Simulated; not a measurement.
# Y: which structure is lowest, part 2 of 2

Aim: relax 2 candidate structures of Y by the same steps and rank them by energy.

DFT PBEsol, scalar-relativistic, plane waves, PAW. Earlier steps stand in the parts before.

## (7) Full relaxation (candidate B)

input.yaml reads:

```yaml
crystal:
  lattice:
    - [1.9327782309, 1.1158900319, 2.4958528505]
    - [-1.9327782309, 1.1158900319, 2.4958528505]
    - [0.0, -2.2317800637, 2.4958528505]
  atoms:
    - { symbol: "Y", position: [0.0, 0.0, 0.0] }
basis:
  ecutwfc: 420
kpoints:
  mp_grid: { grid: [18, 18, 18] }
hamiltonian:
  xc: pbesol
scf:
  occupations: { method: gaussian, width: 0.1 }
output:
  forces: true
  stress: true
  eigenvalues: true
relax:
  adjacent_minimum: "off"
  f_tol: 0.01
  max_steps: 80
  cell: { stress_tol: 0.05 }
```

The program printed:

```text
Warning: RAYON_NUM_THREADS=1 ignored (pool sized by the plan → 1); use --threads N
Engine: dft, x86_64-unknown-linux-gnu
Pseudopotentials: kind: paw
Pseudopotential: Y, paw, valence charge 11, recommended cutoff 420 eV (normal), Y.paw
Functional definition: PBEsol
  exchange = pbesol_x
  correlation = pbesol_c
Crystal: 1 atoms, lattice volume = 32.298 Å³
Basis set: ecut = 420 eV, 645 PW (Γ), exchange–correlation on 48×48×48 points (8 copies of the dense FFT grid, shifted against one another)
Bands: 10, of which v1, the nominal top of the filled ones, is band 6 counted from 1 (5 counted from 0)
Symmetry: 12 space group operations
Space group: R-3m (ITA 166), of the structure as read, at distance tolerance 3.2e-5 Å
k-points: 580 of 5832
Non-local potential: Y, projectors of the file, l = 0: 3, l = 1: 2, l = 2: 2, l = 3: 1
PAW form: soft (Blöchl's): semilocal exchange-correlation on the pseudo side does not see the compensation charge
PAW frozen core: Y, regenerated for the run's functional, and the local potential with it (the file was generated under x = pbe(κ = 0.804, μ = 0.2195149727645171), c = pbe(β = 0.06672455060314922))
PAW one-centre angular grid: Y, 590 points (default); XC on 64 Gauss nodes
Initial density: superposition of atomic densities (neutral atoms: chi_scale 0, normalization atom), corrected by the library's trained network
Initial wavefunctions: pseudopotential atomic-orbital guess
Functional: x = pbesol(κ = 0.804, μ = 0.12345679012345678), c = pbesol(β = 0.046)
SCF iter   1: F=—  HF=-3794.841578 eV  |F-HF|=—  |Δ(HF+E_count)|=         —  Δρ=2.41e-3  dr2=1.10e-3  ethr=1.77e-3  ⟨swp⟩=5.0  Hψ=33025  notcnv=0
preconditioner: auto → none  [metal: Δε(μ)=0.001 eV  Ē_g=4.349 eV  σ=0.100 eV  W_gap=0.01  n_scr=6 (ndim 8)  ℏωp=11.3 eV  f_vac=0.000  D(μ)=1.67/eV (n_scr^D=14)  sad-step TF]
SCF iter   2: F=—  HF=-3794.841516 eV  |F-HF|=—  |Δ(HF+E_count)|=   6.15e-5  Δρ=1.37e-3  dr2=4.29e-4  ethr=9.98e-6  ⟨swp⟩=2.7  Hψ=13006  notcnv=0
SCF iter   3: F=—  HF=-3794.841492 eV  |F-HF|=—  |Δ(HF+E_count)|=   2.40e-5  Δρ=2.65e-4  dr2=2.24e-5  ethr=3.90e-6  ⟨swp⟩=1.0  Hψ=5743  notcnv=0
SCF iter   4: F=—  HF=-3794.841481 eV  |F-HF|=—  |Δ(HF+E_count)|=   1.13e-5  Δρ=7.02e-5  dr2=9.71e-7  ethr=2.04e-7  ⟨swp⟩=2.2  Hψ=8645  notcnv=0
iter 5 did not close the SCF: its close was put off for the readings that it lacked (scf_convergence_deferred on its scf_iter line)
SCF iter   5: F=-3794.841481 eV  HF=-3794.841481 eV  |F-HF|=1.13e-8  |Δ(HF+E_count)|=   1.35e-7  Δρ=1.36e-5  dr2=3.32e-8  ethr=8.83e-9  ⟨swp⟩=2.0  Hψ=8182  notcnv=0
SCF iter   6: F=-3794.841481 eV  HF=-3794.841481 eV  |F-HF|=9.98e-10  |Δ(HF+E_count)|=   5.52e-9  Δρ=3.65e-6  dr2=2.32e-9  ethr=3.02e-10  ⟨swp⟩=2.4  Hψ=19111  notcnv=0
SCF 1 converged in 6 iterations: F = -3794.841481 eV  dr2 = 2.32e-9
relax step   1: F+E_penalty+E_count = -3794.84148072 eV  Δ(F+E_penalty+E_count) = +0.000e0 eV  max|allowed force component| = 0.000e0 eV/Å  Δτ_max = 0.0000 Å  P = -0.933 GPa  Ω = 32.298 Å³  (6 SCF iters, dr2 threshold 1.00e-7 eV, accepted)
Crystal: 1 atoms, lattice volume = 31.758 Å³
Basis set: ecut = 420 eV, 633 PW (Γ), exchange–correlation on 48×48×48 points (8 copies of the dense FFT grid, shifted against one another)
Initial density: handed on by an earlier stage of this run
Initial wavefunctions: those handed on with the density
iter 1 solved again at ethr=5.92e-6 eV; its pass at ethr=3.10e-3 eV (dr2=6.51e-4 eV) is discarded
SCF iter   1: F=—  HF=-3794.957803 eV  |F-HF|=—  |Δ(HF+E_count)|=         —  Δρ=1.80e-3  dr2=6.38e-4  ethr=5.92e-6  ⟨swp⟩=1.5  Hψ=46498  notcnv=0
preconditioner: auto → none  [metal: Δε(μ)=0.010 eV  Ē_g=4.452 eV  σ=0.100 eV  W_gap=0.06  n_scr=6 (ndim 8)  ℏωp=11.4 eV  f_vac=0.000  D(μ)=1.66/eV (n_scr^D=14)]
SCF iter   2: F=—  HF=-3794.957845 eV  |F-HF|=—  |Δ(HF+E_count)|=   4.17e-5  Δρ=8.82e-4  dr2=1.38e-4  ethr=5.80e-6  ⟨swp⟩=1.0  Hψ=5800  notcnv=0
SCF iter   3: F=—  HF=-3794.957879 eV  |F-HF|=—  |Δ(HF+E_count)|=   3.41e-5  Δρ=8.48e-5  dr2=1.65e-6  ethr=1.26e-6  ⟨swp⟩=1.0  Hψ=5800  notcnv=0
SCF iter   4: F=—  HF=-3794.957879 eV  |F-HF|=—  |Δ(HF+E_count)|=   3.11e-7  Δρ=1.43e-5  dr2=3.68e-8  ethr=9.09e-10  ⟨swp⟩=6.0  Hψ=28407  notcnv=0
SCF iter   5: F=-3794.957879 eV  HF=-3794.957879 eV  |F-HF|=8.69e-11  |Δ(HF+E_count)|=   7.86e-9  Δρ=1.72e-6  dr2=4.22e-10  ethr=3.34e-10  ⟨swp⟩=2.0  Hψ=18691  notcnv=0
SCF 2 converged in 5 iterations: F = -3794.957879 eV  dr2 = 4.22e-10
relax step   2: F+E_penalty+E_count = -3794.95787897 eV  Δ(F+E_penalty+E_count) = -1.164e-1 eV  max|allowed force component| = 0.000e0 eV/Å  Δτ_max = 0.0000 Å  P = -0.758 GPa  Ω = 31.758 Å³  energy of the carried Pulay correction = +1.152e-5 eV  (5 SCF iters, dr2 threshold 1.00e-7 eV, accepted)
Crystal: 1 atoms, lattice volume = 30.512 Å³
Basis set: ecut = 420 eV, 585 PW (Γ), exchange–correlation on 48×48×48 points (8 copies of the dense FFT grid, shifted against one another)
iter 1 solved again at ethr=9.23e-6 eV; its pass at ethr=3.10e-3 eV (dr2=1.02e-3 eV) is discarded
SCF iter   1: F=—  HF=-3795.037550 eV  |F-HF|=—  |Δ(HF+E_count)|=         —  Δρ=2.60e-3  dr2=1.02e-3  ethr=9.23e-6  ⟨swp⟩=1.0  Hψ=46511  notcnv=0
preconditioner: auto → none  [metal: Δε(μ)=0.007 eV  Ē_g=4.634 eV  σ=0.100 eV  W_gap=0.04  n_scr=8 (ndim 8)  ℏωp=11.6 eV  f_vac=0.000  D(μ)=1.43/eV (n_scr^D=14)]
SCF iter   2: F=—  HF=-3795.037721 eV  |F-HF|=—  |Δ(HF+E_count)|=   1.70e-4  Δρ=1.32e-3  dr2=2.59e-4  ethr=9.23e-6  ⟨swp⟩=1.0  Hψ=5800  notcnv=0
SCF iter   3: F=—  HF=-3795.037793 eV  |F-HF|=—  |Δ(HF+E_count)|=   7.23e-5  Δρ=3.11e-5  dr2=1.22e-7  ethr=2.35e-6  ⟨swp⟩=1.0  Hψ=5800  notcnv=0
SCF iter   4: F=—  HF=-3795.037794 eV  |F-HF|=—  |Δ(HF+E_count)|=   1.14e-6  Δρ=5.77e-6  dr2=5.00e-9  ethr=9.09e-10  ⟨swp⟩=5.7  Hψ=28052  notcnv=0
SCF iter   5: F=-3795.037794 eV  HF=-3795.037794 eV  |F-HF|=7.05e-11  |Δ(HF+E_count)|=  3.44e-10  Δρ=1.14e-6  dr2=7.40e-11  ethr=4.55e-11  ⟨swp⟩=1.0  Hψ=17190  notcnv=0
SCF 3 converged in 5 iterations: F = -3795.037794 eV  dr2 = 7.40e-11
relax step   3: F+E_penalty+E_count = -3795.03779407 eV  Δ(F+E_penalty+E_count) = -7.992e-2 eV  max|allowed force component| = 0.000e0 eV/Å  Δτ_max = 0.0000 Å  P = +0.514 GPa  Ω = 30.512 Å³  energy of the carried Pulay correction = +3.578e-5 eV  (5 SCF iters, dr2 threshold 1.00e-7 eV, accepted)
Crystal: 1 atoms, lattice volume = 30.988 Å³
Basis set: ecut = 420 eV, 609 PW (Γ), exchange–correlation on 48×48×48 points (8 copies of the dense FFT grid, shifted against one another)
iter 1 solved again at ethr=4.32e-6 eV; its pass at ethr=3.10e-3 eV (dr2=4.75e-4 eV) is discarded
SCF iter   1: F=—  HF=-3795.057081 eV  |F-HF|=—  |Δ(HF+E_count)|=         —  Δρ=1.83e-3  dr2=5.46e-4  ethr=4.32e-6  ⟨swp⟩=2.0  Hψ=46383  notcnv=0
preconditioner: auto → none  [metal: Δε(μ)=0.006 eV  Ē_g=4.583 eV  σ=0.100 eV  W_gap=0.03  n_scr=8 (ndim 8)  ℏωp=11.6 eV  f_vac=0.000  D(μ)=1.36/eV (n_scr^D=14)]
SCF iter   2: F=—  HF=-3795.057127 eV  |F-HF|=—  |Δ(HF+E_count)|=   4.66e-5  Δρ=9.24e-4  dr2=1.16e-4  ethr=4.32e-6  ⟨swp⟩=1.0  Hψ=5800  notcnv=0
SCF iter   3: F=—  HF=-3795.057162 eV  |F-HF|=—  |Δ(HF+E_count)|=   3.51e-5  Δρ=9.25e-5  dr2=1.77e-6  ethr=1.05e-6  ⟨swp⟩=1.0  Hψ=5800  notcnv=0
SCF iter   4: F=—  HF=-3795.057163 eV  |F-HF|=—  |Δ(HF+E_count)|=   4.29e-7  Δρ=9.23e-6  dr2=2.66e-8  ethr=9.09e-10  ⟨swp⟩=3.0  Hψ=22484  notcnv=0
SCF iter   5: F=-3795.057163 eV  HF=-3795.057163 eV  |F-HF|=3.64e-12  |Δ(HF+E_count)|=   1.19e-8  Δρ=2.26e-6  dr2=4.18e-10  ethr=2.41e-10  ⟨swp⟩=1.8  Hψ=18752  notcnv=0
SCF 4 converged in 5 iterations: F = -3795.057163 eV  dr2 = 4.18e-10
relax step   4: F+E_penalty+E_count = -3795.05716274 eV  Δ(F+E_penalty+E_count) = -1.937e-2 eV  max|allowed force component| = 0.000e0 eV/Å  Δτ_max = 0.0000 Å  P = -0.248 GPa  Ω = 30.988 Å³  energy of the carried Pulay correction = +2.984e-5 eV  (5 SCF iters, dr2 threshold 1.00e-7 eV, accepted)
Crystal: 1 atoms, lattice volume = 30.595 Å³
iter 1 solved again at ethr=3.04e-7 eV; its pass at ethr=3.10e-3 eV (dr2=3.34e-5 eV) is discarded
SCF iter   1: F=—  HF=-3795.057455 eV  |F-HF|=—  |Δ(HF+E_count)|=         —  Δρ=3.98e-4  dr2=2.89e-5  ethr=3.04e-7  ⟨swp⟩=2.1  Hψ=44622  notcnv=0
preconditioner: auto → none  [metal: Δε(μ)=0.003 eV  Ē_g=4.630 eV  σ=0.100 eV  W_gap=0.02  n_scr=8 (ndim 8)  ℏωp=11.6 eV  f_vac=0.000  D(μ)=1.33/eV (n_scr^D=14)]
SCF iter   2: F=—  HF=-3795.057454 eV  |F-HF|=—  |Δ(HF+E_count)|=   1.16e-6  Δρ=1.85e-4  dr2=4.71e-6  ethr=2.63e-7  ⟨swp⟩=1.1  Hψ=5911  notcnv=0
SCF iter   3: F=—  HF=-3795.057455 eV  |F-HF|=—  |Δ(HF+E_count)|=   1.26e-6  Δρ=3.05e-5  dr2=1.11e-7  ethr=4.29e-8  ⟨swp⟩=1.3  Hψ=6776  notcnv=0
SCF iter   4: F=-3795.057455 eV  HF=-3795.057455 eV  |F-HF|=5.30e-10  |Δ(HF+E_count)|=   6.35e-8  Δρ=2.59e-6  dr2=1.36e-9  ethr=9.09e-10  ⟨swp⟩=4.0  Hψ=15445  notcnv=0
SCF 5 converged in 4 iterations: F = -3795.057455 eV  dr2 = 1.36e-9
relax step   5: F+E_penalty+E_count = -3795.05745535 eV  Δ(F+E_penalty+E_count) = -2.926e-4 eV  max|allowed force component| = 0.000e0 eV/Å  Δτ_max = 0.0000 Å  P = +0.285 GPa  Ω = 30.595 Å³  energy of the carried Pulay correction = +3.700e-5 eV  (4 SCF iters, dr2 threshold 1.00e-7 eV, accepted)
Crystal: 1 atoms, lattice volume = 30.795 Å³
iter 1 solved again at ethr=4.45e-8 eV; its pass at ethr=3.10e-3 eV (dr2=4.89e-6 eV) is discarded
SCF iter   1: F=—  HF=-3795.057662 eV  |F-HF|=—  |Δ(HF+E_count)|=         —  Δρ=1.26e-4  dr2=2.81e-6  ethr=4.45e-8  ⟨swp⟩=3.5  Hψ=42903  notcnv=0
preconditioner: auto → none  [metal: Δε(μ)=0.027 eV  Ē_g=4.606 eV  σ=0.100 eV  W_gap=0.15  n_scr=8 (ndim 8)  ℏωp=11.6 eV  f_vac=0.000  D(μ)=1.35/eV (n_scr^D=14)]
SCF iter   2: F=—  HF=-3795.057662 eV  |F-HF|=—  |Δ(HF+E_count)|=   9.78e-8  Δρ=5.28e-5  dr2=3.91e-7  ethr=2.56e-8  ⟨swp⟩=2.1  Hψ=9003  notcnv=0
SCF iter   3: F=-3795.057662 eV  HF=-3795.057662 eV  |F-HF|=9.76e-9  |Δ(HF+E_count)|=   1.35e-7  Δρ=1.09e-5  dr2=1.34e-8  ethr=9.09e-10  ⟨swp⟩=5.0  Hψ=23799  notcnv=0
SCF 6 converged in 3 iterations: F = -3795.057662 eV  dr2 = 1.34e-8
relax step   6: F+E_penalty+E_count = -3795.05766188 eV  Δ(F+E_penalty+E_count) = -2.065e-4 eV  max|allowed force component| = 0.000e0 eV/Å  Δτ_max = 0.0000 Å  P = +0.008 GPa  Ω = 30.795 Å³  energy of the carried Pulay correction = +3.347e-5 eV  (3 SCF iters, dr2 threshold 1.00e-7 eV, accepted)
Initial wavefunctions: pseudopotential atomic-orbital guess (no wavefunctions were taken with the density)
iter 1 solved again at ethr=4.22e-8 eV; its pass at ethr=3.10e-3 eV (dr2=4.64e-6 eV) is discarded
SCF iter   1: F=—  HF=-3795.057737 eV  |F-HF|=—  |Δ(HF+E_count)|=         —  Δρ=6.95e-5  dr2=2.24e-7  ethr=4.22e-8  ⟨swp⟩=3.0  Hψ=50810  notcnv=0
SCF iter   2: F=—  HF=-3795.057738 eV  |F-HF|=—  |Δ(HF+E_count)|=   6.91e-7  Δρ=3.30e-5  dr2=4.25e-8  ethr=2.04e-9  ⟨swp⟩=2.0  Hψ=8749  notcnv=0
SCF iter   3: F=—  HF=-3795.057738 eV  |F-HF|=—  |Δ(HF+E_count)|=   9.50e-8  Δρ=3.48e-6  dr2=5.60e-10  ethr=3.87e-10  ⟨swp⟩=2.6  Hψ=9146  notcnv=0
SCF iter   4: F=—  HF=-3795.057738 eV  |F-HF|=—  |Δ(HF+E_count)|=   1.57e-9  Δρ=5.28e-7  dr2=2.56e-11  ethr=5.09e-12  ⟨swp⟩=2.0  Hψ=8931  notcnv=0
SCF iter   5: F=-3795.057738 eV  HF=-3795.057738 eV  |F-HF|=4.55e-13  |Δ(HF+E_count)|=  3.55e-11  Δρ=3.56e-8  dr2=2.60e-13  ethr=1.00e-12  ⟨swp⟩=5.0  Hψ=19105  notcnv=0
SCF 7 converged in 5 iterations: F = -3795.057738 eV  dr2 = 2.60e-13
relax step   7: F+E_penalty+E_count = -3795.05773805 eV  Δ(F+E_penalty+E_count) = -7.617e-5 eV  max|allowed force component| = 0.000e0 eV/Å  Δτ_max = 0.0000 Å  P = +0.018 GPa  Ω = 30.795 Å³  stress off target by 3.98e-2 GPa  SCF on the basis re-selected at this cell (its energy is not comparable with the rows above)  (5 SCF iters)
basis re-selected at this cell: Δ(F+E_penalty+E_count) = -7.617e-5 eV, ΔP = +0.011 GPa vs the last step (what re-selecting the basis moved, of the pressure what is left beyond the Pulay correction that the steps carried, after the strain that the cell walked since its last selection, with what the two solves' SCF thresholds leave and, on support functions, any second-order correction that the steps lacked; it is no measure of the basis error at this ecutwfc). This SCF's stress stands 3.98e-2 GPa from its target on what of the cell is left free (relax.cell.stress_tol is 5.00e-2 GPa) and its largest allowed force component is 0.00e0 eV/Å (relax.f_tol is 1.00e-2 eV/Å): within both
SCF converged after 5 iterations
Free energy (F): -3795.057738 eV
Harris-Foulkes:  -3795.057738 eV  (|F-HF|=4.55e-13)
Internal energy: -3795.051005 eV  (E = F + TS)
E sigma→0 (E₀):  -3795.054371 eV
Entropy (-TS):   -0.006733 eV (-6.733 meV/atom)
Fermi energy:    10.009125 eV
--- Per-component energies (eV) ---
  E_band       = -112.896029
  E_kinetic    = 305.479313
  E_local      = -591.984357  (includes V_loc(G=0)·N_el)
  E_nonlocal   = 52.006634
  E_hartree    = 187.229282
  E_xc         = -171.651112
  E_vxc        = -198.098179  (∫ρ·V_xc dr)
  E_paw        = -2773.518462  (= ΣΔE_a)
  E_vpaw       = -54.758000  (= ΣTr[D̂ρ^β])
  E_aug_tail   = 0.000002  (compensation charges beyond the density's cutoff)
  E_ewald      = -802.761079
  E_core_change = 0.148773  (= ΣΔE_core)
  E_smearing   = -0.006733  (= −TS)
  E_closure    = 0.000000  (closes the sum)
  Σ components = -3795.057738   (vs F -3795.057738, Δ=0.00e0)
--- Forces (eV/Å), atoms counted from 1 ---
  atom   1  Y      0.00000000    -0.00000000    -0.00000000
  max |Σ_I F_I| component: 1.23e-32 eV/Å
--- Stress (GPa, compression-positive) ---
        0.007849      -0.000000       0.000000
       -0.000000       0.007849       0.000000
        0.000000       0.000000       0.039755
  P = ⅓ Tr σ = 0.0185 GPa (0.185 kbar)
--- Band table (eV; the first three rows and the last of 580) ---
  k-point 0: bands = ["-32.4068", "-12.0919", "-12.0919", "-12.0915", "5.2059", "11.8464", "11.8464", "11.8519", "14.0023", "14.0023"]
  k-point 1: bands = ["-32.4043", "-12.1140", "-12.0946", "-12.0942", "5.2879", "11.7519", "11.8861", "11.8910", "13.9553", "13.9553"]
  k-point 2: bands = ["-32.3970", "-12.1772", "-12.1025", "-12.1021", "5.5268", "11.5036", "11.9894", "11.9946", "13.8470", "13.8473"]
  k-point 579: bands = ["-32.3221", "-12.7825", "-12.1817", "-12.1817", "7.9676", "10.8056", "11.6633", "11.6633", "15.5795", "15.5795"]
--- Relaxed structure (6 steps of the walk, 6 accepted, 1 SCFs on fresh bases) ---
  F+E_penalty+E_count = -3795.05773805 eV   max|allowed force component| = 0.000e0 eV/Å   (the final SCF, on the basis selected at the relaxed cell)
  cell:  # Å, volume = 30.7951 Å³
    - [1.7594126312864755, 1.0157973563080516, 2.871807754446594]
    - [-1.7594126312864755, 1.0157973563080516, 2.871807754446594]
    - [4.249751257129893e-33, -2.0315947125585714, 2.8718077544669436]
  atoms:
    - { symbol: Y, position: [0.0, 0.0, 0.0] }
```

It took 1.7 min on 1 thread of an x86-64 CPU, shared host; peak memory 0.58 GiB.

Step by step:

```csv
step,energy from step 1 (eV/cell),largest force component (eV/Å),pressure (GPa),volume (Å³)
1,0.0000,0.0000,-0.93,32.30
2,-0.1164,0.0000,-0.76,31.76
3,-0.1963,0.0000,0.51,30.51
4,-0.2157,0.0000,-0.25,30.99
5,-0.2160,0.0000,0.29,30.60
6,-0.2162,0.0000,0.01,30.80
7,-0.2163,0.0000,0.02,30.80
```

Step 1 is the start. Step 7 repeats the geometry before it on a plane-wave basis chosen anew for that cell, so its energy need not be comparable with the rows above.

Lengths and angles in the start's conventional setting:

|  | before | after | change |
| --- | --- | --- | --- |
| a (Å) | 3.866 | 3.519 | -9.0 % |
| b (Å) | 3.866 | 3.519 | -9.0 % |
| c (Å) | 7.488 | 8.615 | +15.1 % |
| volume (Å³/atom) | 32.30 | 30.80 | -4.7 % |
| shortest distance (Å) | 3.348 | 3.518 | +5.1 % |
| space group (0.01 Å) | R-3m | Fm-3m | changed |

Forces and stress were held to the start's 12 operations: a distortion of lower symmetry was not tested.

## (8) Ranking

The summary covers parts 1 to 2. Changes of volume or cell count from the first structure of part 1.

```
candidate                                start  space group at the end  atoms  volume (Å³/atom)  energy above the lowest (meV/atom)  gap on the mesh (eV)
        B   alpha-mercury type (R-3m, No. 166)                   Fm-3m      1             30.80                                 0.0                  0.00
        A  indium (bct) type (I4/mmm, No. 139)                   Fm-3m      1             30.79                                 0.3                  0.00
```

**Reading.** B and A end within 0.3 meV/atom of each other in the same space group, most likely the same structure. The ranking holds among these candidates alone. Candidate A, B ended in another space group than at the start: I4/mmm to Fm-3m, R-3m to Fm-3m.
